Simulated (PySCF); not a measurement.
**C₂H₁₀OSi₂: core binding energies at several levels of theory**

Aim: compute the core binding energies of C₂H₁₀OSi₂ (`COC[SiH2][SiH3]`) at several levels, and see how far they spread and what each costs.

The runs use PySCF 2.14.0, with density-fitted response routines of our own; the level of theory stands in each step. All values are computed, except where a source is named. Atoms are numbered from 0 throughout.

## Step 1: The molecule as given

15 atoms, charge 0, multiplicity 1; geometry from: PBE0-D3(BJ)/def2-SVP.

Bonds of the start (Å): C0–O1 1.39, O1–C2 1.40, C2–Si3 1.90, Si3–Si4 2.34, C0–H5 1.11, C0–H6 1.11, C0–H7 1.10, C2–H8 1.11, C2–H9 1.11, Si3–H10 1.50, Si3–H11 1.50, Si4–H12 1.50, Si4–H13 1.50, Si4–H14 1.49.

## Step 2: X-ray photoelectron lines: SCAN, X2C

What the job is given:

```
{"job": {"kind": "xps"}, "charge": 0, "multiplicity": 1}
C     -1.911709     1.512009    -0.129798
O     -0.991514     0.475086    -0.279128
C     -0.592832    -0.107512     0.932926
Si     0.674907    -1.458964     0.502297
Si     2.124253    -0.521920    -1.079853
H     -2.851195     1.163905     0.343391
H     -1.505038     2.337855     0.487139
H     -2.146401     1.903729    -1.129518
H     -1.456982    -0.524497     1.491341
H     -0.116785     0.639540     1.604042
H      1.402900    -1.862774     1.747553
H     -0.007793    -2.668908    -0.052588
H      3.299930    -1.414749    -1.328410
H      2.631269     0.789353    -0.566305
H      1.416795    -0.294067    -2.374764
```

Level: delta-SCF UKS SCAN, pcX-2 on the ionised atom, pcseg-1 elsewhere, spin-free X2C.

The run is started by

```console
$ OMP_NUM_THREADS=1 python probes_run.py task.json out
```

This one command runs all jobs of the session in turn.

Log:

```text
ground state, core basis on atom 0 (C), 159 functions
  cycle   1  E = -737.41867296  |g| = 5.08e-01
  cycle   2  E = -737.30267902  |g| = 9.02e-01
  cycle   3  E = -737.47363056  |g| = 9.74e-02
  cycle   4  E = -737.47512048  |g| = 4.40e-02
  cycle   5  E = -737.47556863  |g| = 9.65e-03
  cycle   6  E = -737.47559343  |g| = 2.05e-03
  cycle   7  E = -737.47559256  |g| = 8.93e-04
  cycle   8  E = -737.47559398  |g| = 1.36e-04
  E(ground) = -737.54561562 Eh
hole in C 1s of atom 0
  cycle   1  E = -726.18698347  |g| = 1.50e+00
  cycle   2  E = -723.64324821  |g| = 2.38e+00
  cycle   3  E = -726.45479636  |g| = 7.69e-01
  cycle   4  E = -726.67634533  |g| = 4.07e-01
  cycle   5  E = -726.73227492  |g| = 1.38e-01
  cycle   6  E = -726.73883329  |g| = 3.52e-02
  cycle   7  E = -726.73966043  |g| = 7.57e-03
  cycle   8  E = -726.73970842  |g| = 3.01e-03
  cycle   9  E = -726.73971473  |g| = 2.15e-03
  cycle  10  E = -726.73971881  |g| = 8.43e-04
  cycle  11  E = -726.73971786  |g| = 1.88e-04
  E(ion) = -726.80834298 Eh   <S^2> = 0.7730   hole on atom = 1.000   binding energy = 292.176 eV
ground state, core basis on atom 1 (O), 159 functions
  cycle   1  E = -737.50370970  |g| = 9.42e-02
  cycle   2  E = -737.50346860  |g| = 4.46e-02
  cycle   3  E = -737.50333026  |g| = 5.37e-02
  cycle   4  E = -737.50385213  |g| = 5.23e-03
  cycle   5  E = -737.50385917  |g| = 5.15e-04
  cycle   6  E = -737.50385984  |g| = 8.18e-05
  E(ground) = -737.57242429 Eh
hole in O 1s of atom 1
  cycle   1  E = -716.89075948  |g| = 2.23e+00
  cycle   2  E = -716.08516935  |g| = 2.38e+00
  cycle   3  E = -717.61531916  |g| = 5.02e-01
  cycle   4  E = -717.68918120  |g| = 2.15e-01
  cycle   5  E = -717.71345676  |g| = 7.07e-02
  cycle   6  E = -717.71567107  |g| = 9.60e-03
  cycle   7  E = -717.71572028  |g| = 3.46e-03
  cycle   8  E = -717.71572992  |g| = 9.26e-04
  cycle   9  E = -717.71573108  |g| = 2.86e-04
  E(ion) = -717.78448457 Eh   <S^2> = 0.7625   hole on atom = 1.000   binding energy = 538.457 eV
ground state, core basis on atom 2 (C), 159 functions
  cycle   1  E = -737.47654120  |g| = 6.90e-02
  cycle   2  E = -737.47583070  |g| = 7.46e-02
  cycle   3  E = -737.47668919  |g| = 2.85e-02
  cycle   4  E = -737.47683866  |g| = 2.54e-03
  cycle   5  E = -737.47684176  |g| = 3.57e-04
  E(ground) = -737.54666870 Eh
hole in C 1s of atom 2
  cycle   1  E = -726.18941615  |g| = 1.51e+00
  cycle   2  E = -724.70209130  |g| = 2.23e+00
  cycle   3  E = -726.68839783  |g| = 3.90e-01
  cycle   4  E = -726.74814751  |g| = 1.88e-01
  cycle   5  E = -726.76088489  |g| = 1.00e-01
  cycle   6  E = -726.76442014  |g| = 1.76e-02
  cycle   7  E = -726.76458729  |g| = 7.09e-03
  cycle   8  E = -726.76462352  |g| = 3.04e-03
  cycle   9  E = -726.76463102  |g| = 1.60e-03
  cycle  10  E = -726.76463523  |g| = 4.88e-04
  E(ion) = -726.83295394 Eh   <S^2> = 0.7727   hole on atom = 1.000   binding energy = 291.535 eV
ground state, core basis on atom 3 (Si), 170 functions
  cycle   1  E = -737.56709049  |g| = 2.86e-01
  cycle   2  E = -737.56712750  |g| = 3.36e-02
  cycle   3  E = -737.56702050  |g| = 3.45e-02
  cycle   4  E = -737.56721854  |g| = 1.11e-02
  cycle   5  E = -737.56724251  |g| = 1.61e-03
  cycle   6  E = -737.56724186  |g| = 2.39e-04
  E(ground) = -737.59602611 Eh
hole in Si 1s of atom 3
  cycle   1  E = -668.64960763  |g| = 4.35e+00
  cycle   2  E = -668.74541278  |g| = 2.13e+00
  cycle   3  E = -669.37126800  |g| = 7.23e-01
  cycle   4  E = -669.68156496  |g| = 2.57e-01
  cycle   5  E = -669.71781113  |g| = 9.40e-02
  cycle   6  E = -669.72055952  |g| = 4.37e-02
  cycle   7  E = -669.72124061  |g| = 1.24e-02
  cycle   8  E = -669.72130480  |g| = 4.01e-03
  cycle   9  E = -669.72131327  |g| = 8.05e-04
  cycle  10  E = -669.72131442  |g| = 2.71e-04
  E(ion) = -669.75779000 Eh   <S^2> = 0.7524   hole on atom = 1.000   binding energy = 1845.972 eV
hole in Si 2p of atom 3
  cycle   1  E = -733.30768230  |g| = 1.23e+00
  cycle   2  E = -733.15084061  |g| = 1.11e+00
  cycle   3  E = -733.60611474  |g| = 2.24e-01
  cycle   4  E = -733.63838777  |g| = 8.27e-02
  cycle   5  E = -733.64100167  |g| = 4.75e-02
  cycle   6  E = -733.64194642  |g| = 9.06e-03
  cycle   7  E = -733.64197049  |g| = 4.20e-03
  cycle   8  E = -733.64198067  |g| = 5.60e-04
  cycle   9  E = -733.64198096  |g| = 3.47e-04
  E(ion) = -733.68237644 Eh   <S^2> = 0.7524   hole on atom = 1.002   binding energy = 106.496 eV
  2p3/2 = 106.282 eV   2p1/2 = 106.905 eV
ground state, core basis on atom 4 (Si), 170 functions
  cycle   1  E = -737.56514093  |g| = 2.87e-01
  cycle   2  E = -737.56523674  |g| = 3.21e-02
  cycle   3  E = -737.56524428  |g| = 2.32e-02
  cycle   4  E = -737.56536001  |g| = 6.97e-03
  cycle   5  E = -737.56537206  |g| = 1.75e-03
  cycle   6  E = -737.56537076  |g| = 1.77e-04
  E(ground) = -737.59433130 Eh
hole in Si 1s of atom 4
  cycle   1  E = -668.65117821  |g| = 4.35e+00
  cycle   2  E = -667.43771147  |g| = 2.45e+00
  cycle   3  E = -665.42646197  |g| = 2.11e+00
  cycle   4  E = -669.63997905  |g| = 3.75e-01
  cycle   5  E = -669.67784830  |g| = 2.57e-01
  cycle   6  E = -669.71751644  |g| = 4.06e-02
  cycle   7  E = -669.71833945  |g| = 1.67e-02
  cycle   8  E = -669.71846271  |g| = 5.14e-03
  cycle   9  E = -669.71847515  |g| = 1.50e-03
  cycle  10  E = -669.71847662  |g| = 6.07e-04
  cycle  11  E = -669.71847584  |g| = 2.04e-04
  E(ion) = -669.75530120 Eh   <S^2> = 0.7525   hole on atom = 1.000   binding energy = 1845.994 eV
hole in Si 2p of atom 4
  cycle   1  E = -733.30903738  |g| = 1.23e+00
  cycle   2  E = -733.03577168  |g| = 1.17e+00
  cycle   3  E = -733.57494868  |g| = 3.31e-01
  cycle   4  E = -733.63122646  |g| = 1.50e-01
  cycle   5  E = -733.63795336  |g| = 6.74e-02
  cycle   6  E = -733.64014019  |g| = 1.53e-02
  cycle   7  E = -733.64023053  |g| = 5.81e-03
  cycle   8  E = -733.64024882  |g| = 1.33e-03
  cycle   9  E = -733.64025009  |g| = 5.09e-04
  cycle  10  E = -733.64024938  |g| = 1.39e-04
  E(ion) = -733.68092350 Eh   <S^2> = 0.7527   hole on atom = 1.002   binding energy = 106.489 eV
  2p3/2 = 106.287 eV   2p1/2 = 106.910 eV
```

It took 57 s on 1 thread of Intel Xeon Platinum 8488C, shared host; peak memory 0.71 GiB.

Binding energies by hole, beside the orbital energy of the ground state; the difference holds orbital relaxation and, for a density functional, its self-interaction error:

```
       hole  stands for                   environment  ΔSCF (eV; 2p as the shell's mean)  −ε (eV)   ⟨S²⟩
  C1s on C0          C0     methyl carbon bonded to O                             292.18    274.8  0.773
  O1s on O1          O1                  ether oxygen                             538.46    516.9  0.762
  C1s on C2          C2    sp3 CH2 bonded to O and Si                             291.54    274.8  0.773
Si1s on Si3         Si3  silicon bonded to C, Si, 2 H                            1845.97   1793.1  0.752
Si2p on Si3         Si3  silicon bonded to C, Si, 2 H                             106.49     96.0  0.752
Si1s on Si4         Si4     silicon bonded to Si, 3 H                            1845.99   1793.0  0.752
Si2p on Si4         Si4     silicon bonded to Si, 3 H                             106.49     95.9  0.753
```

With the spin-orbit splitting: Si3 2p3/2 106.28, 2p1/2 106.90 eV; Si4 2p3/2 106.29, 2p1/2 106.91 eV. The table gives each 2p level as the mean over the whole 2p shell (two parts 2p3/2, one part 2p1/2), which differs a little from the single hole in the log.

## Step 3: X-ray photoelectron lines: B3LYP, X2C

Settings changed since step 2:

```diff
@@ -1,2 +1,2 @@
-{"job": {"kind": "xps"}, "charge": 0, "multiplicity": 1}
+{"job": {"kind": "xps", "xc": "B3LYP"}, "charge": 0, "multiplicity": 1}
 C     -1.911709     1.512009    -0.129798
```

Level: delta-SCF UKS B3LYP, pcX-2 on the ionised atom, pcseg-1 elsewhere, spin-free X2C.

Log:

```text
ground state, core basis on atom 0 (C), 159 functions
  cycle   1  E = -737.55333682  |g| = 5.05e-01
  cycle   2  E = -737.46975668  |g| = 8.30e-01
  cycle   3  E = -737.60505953  |g| = 6.36e-02
  cycle   4  E = -737.60570613  |g| = 2.60e-02
  cycle   5  E = -737.60586497  |g| = 6.93e-03
  cycle   6  E = -737.60587651  |g| = 1.02e-03
  cycle   7  E = -737.60587647  |g| = 3.83e-04
  E(ground) = -737.60593194 Eh
hole in C 1s of atom 0
  cycle   1  E = -726.31885464  |g| = 1.50e+00
  cycle   2  E = -724.32026540  |g| = 2.32e+00
  cycle   3  E = -726.69547253  |g| = 5.92e-01
  cycle   4  E = -726.82377565  |g| = 3.36e-01
  cycle   5  E = -726.86096940  |g| = 1.01e-01
  cycle   6  E = -726.86481903  |g| = 1.98e-02
  cycle   7  E = -726.86507922  |g| = 3.39e-03
  cycle   8  E = -726.86508910  |g| = 1.31e-03
  cycle   9  E = -726.86509171  |g| = 9.25e-04
  cycle  10  E = -726.86509257  |g| = 3.02e-04
  E(ion) = -726.86512031 Eh   <S^2> = 0.7615   hole on atom = 1.000   binding energy = 292.272 eV
ground state, core basis on atom 1 (O), 159 functions
  cycle   1  E = -737.63305585  |g| = 6.74e-02
  cycle   2  E = -737.63289017  |g| = 4.00e-02
  cycle   3  E = -737.63296196  |g| = 3.45e-02
  cycle   4  E = -737.63316032  |g| = 1.39e-03
  cycle   5  E = -737.63315906  |g| = 4.53e-04
  E(ground) = -737.63307475 Eh
hole in O 1s of atom 1
  cycle   1  E = -717.03338206  |g| = 2.24e+00
  cycle   2  E = -716.51282028  |g| = 2.27e+00
  cycle   3  E = -717.80912379  |g| = 3.64e-01
  cycle   4  E = -717.84801710  |g| = 9.80e-02
  cycle   5  E = -717.85225465  |g| = 3.56e-02
  cycle   6  E = -717.85284513  |g| = 4.22e-03
  cycle   7  E = -717.85285326  |g| = 1.30e-03
  cycle   8  E = -717.85285515  |g| = 4.36e-04
  E(ion) = -717.85282583 Eh   <S^2> = 0.7572   hole on atom = 1.000   binding energy = 538.248 eV
ground state, core basis on atom 2 (C), 159 functions
  cycle   1  E = -737.60610994  |g| = 5.37e-02
  cycle   2  E = -737.60575869  |g| = 5.66e-02
  cycle   3  E = -737.60630843  |g| = 1.59e-02
  cycle   4  E = -737.60635195  |g| = 3.73e-03
  cycle   5  E = -737.60635600  |g| = 2.64e-04
  E(ground) = -737.60637372 Eh
hole in C 1s of atom 2
  cycle   1  E = -726.32310057  |g| = 1.52e+00
  cycle   2  E = -725.46422698  |g| = 1.98e+00
  cycle   3  E = -726.85203363  |g| = 3.08e-01
  cycle   4  E = -726.88600076  |g| = 1.22e-01
  cycle   5  E = -726.89127997  |g| = 4.77e-02
  cycle   6  E = -726.89218073  |g| = 1.02e-02
  cycle   7  E = -726.89222472  |g| = 2.53e-03
  cycle   8  E = -726.89223100  |g| = 9.30e-04
  cycle   9  E = -726.89223151  |g| = 2.78e-04
  E(ion) = -726.89225213 Eh   <S^2> = 0.7615   hole on atom = 1.000   binding energy = 291.546 eV
ground state, core basis on atom 3 (Si), 170 functions
  cycle   1  E = -737.66969516  |g| = 1.63e-01
  cycle   2  E = -737.66976400  |g| = 3.31e-02
  cycle   3  E = -737.66979892  |g| = 2.05e-02
  cycle   4  E = -737.66986413  |g| = 4.94e-03
  cycle   5  E = -737.66987075  |g| = 6.65e-04
  cycle   6  E = -737.66986984  |g| = 1.44e-04
  E(ground) = -737.67002730 Eh
hole in Si 1s of atom 3
  cycle   1  E = -668.79043316  |g| = 4.39e+00
  cycle   2  E = -669.10117622  |g| = 2.02e+00
  cycle   3  E = -669.68943794  |g| = 5.81e-01
  cycle   4  E = -669.85794494  |g| = 2.01e-01
  cycle   5  E = -669.88116597  |g| = 5.15e-02
  cycle   6  E = -669.88219783  |g| = 1.73e-02
  cycle   7  E = -669.88230521  |g| = 5.63e-03
  cycle   8  E = -669.88231857  |g| = 6.72e-04
  cycle   9  E = -669.88231864  |g| = 2.84e-04
  E(ion) = -669.88245577 Eh   <S^2> = 0.7519   hole on atom = 1.000   binding energy = 1844.594 eV
hole in Si 2p of atom 3
  cycle   1  E = -733.41835287  |g| = 1.23e+00
  cycle   2  E = -733.40070204  |g| = 1.01e+00
  cycle   3  E = -733.74306541  |g| = 1.50e-01
  cycle   4  E = -733.75651870  |g| = 5.98e-02
  cycle   5  E = -733.75807295  |g| = 2.73e-02
  cycle   6  E = -733.75839876  |g| = 4.31e-03
  cycle   7  E = -733.75840609  |g| = 1.11e-03
  cycle   8  E = -733.75840671  |g| = 3.76e-04
  E(ion) = -733.75858231 Eh   <S^2> = 0.7524   hole on atom = 1.002   binding energy = 106.436 eV
  2p3/2 = 106.235 eV   2p1/2 = 106.853 eV
ground state, core basis on atom 4 (Si), 170 functions
  cycle   1  E = -737.66818140  |g| = 1.63e-01
  cycle   2  E = -737.66827698  |g| = 3.11e-02
  cycle   3  E = -737.66832345  |g| = 1.72e-02
  cycle   4  E = -737.66836810  |g| = 4.37e-03
  cycle   5  E = -737.66837461  |g| = 8.96e-04
  cycle   6  E = -737.66837381  |g| = 1.00e-04
  E(ground) = -737.66854584 Eh
hole in Si 1s of atom 4
  cycle   1  E = -668.79268514  |g| = 4.39e+00
  cycle   2  E = -669.17084289  |g| = 1.98e+00
  cycle   3  E = -669.73338149  |g| = 5.14e-01
  cycle   4  E = -669.86045101  |g| = 1.74e-01
  cycle   5  E = -669.87892369  |g| = 4.36e-02
  cycle   6  E = -669.87977116  |g| = 1.17e-02
  cycle   7  E = -669.87982833  |g| = 3.98e-03
  cycle   8  E = -669.87983436  |g| = 8.92e-04
  cycle   9  E = -669.87983511  |g| = 2.27e-04
  E(ion) = -669.88004544 Eh   <S^2> = 0.7519   hole on atom = 1.000   binding energy = 1844.619 eV
hole in Si 2p of atom 4
  cycle   1  E = -733.42056533  |g| = 1.22e+00
  cycle   2  E = -733.45080402  |g| = 9.56e-01
  cycle   3  E = -733.74555464  |g| = 1.21e-01
  cycle   4  E = -733.75415004  |g| = 5.70e-02
  cycle   5  E = -733.75578184  |g| = 2.22e-02
  cycle   6  E = -733.75602097  |g| = 3.00e-03
  cycle   7  E = -733.75602409  |g| = 1.43e-03
  cycle   8  E = -733.75602451  |g| = 4.70e-04
  E(ion) = -733.75622945 Eh   <S^2> = 0.7525   hole on atom = 1.002   binding energy = 106.460 eV
  2p3/2 = 106.258 eV   2p1/2 = 106.876 eV
```

It took 72 s on 1 thread of Intel Xeon Platinum 8488C, shared host; peak memory 0.85 GiB.

Binding energies by hole, beside the orbital energy of the ground state; the difference holds orbital relaxation and, for a density functional, its self-interaction error:

```
       hole  stands for                   environment  ΔSCF (eV; 2p as the shell's mean)  −ε (eV)   ⟨S²⟩
  C1s on C0          C0     methyl carbon bonded to O                             292.27    278.2  0.761
  O1s on O1          O1                  ether oxygen                             538.25    521.2  0.757
  C1s on C2          C2    sp3 CH2 bonded to O and Si                             291.55    278.1  0.761
Si1s on Si3         Si3  silicon bonded to C, Si, 2 H                            1844.59   1802.7  0.752
Si2p on Si3         Si3  silicon bonded to C, Si, 2 H                             106.44     98.6  0.752
Si1s on Si4         Si4     silicon bonded to Si, 3 H                            1844.62   1802.6  0.752
Si2p on Si4         Si4     silicon bonded to Si, 3 H                             106.46     98.5  0.753
```

With the spin-orbit splitting: Si3 2p3/2 106.24, 2p1/2 106.85 eV; Si4 2p3/2 106.26, 2p1/2 106.88 eV. The table gives each 2p level as the mean over the whole 2p shell (two parts 2p3/2, one part 2p1/2), which differs a little from the single hole in the log.

(Continued in part 2 of 4.)
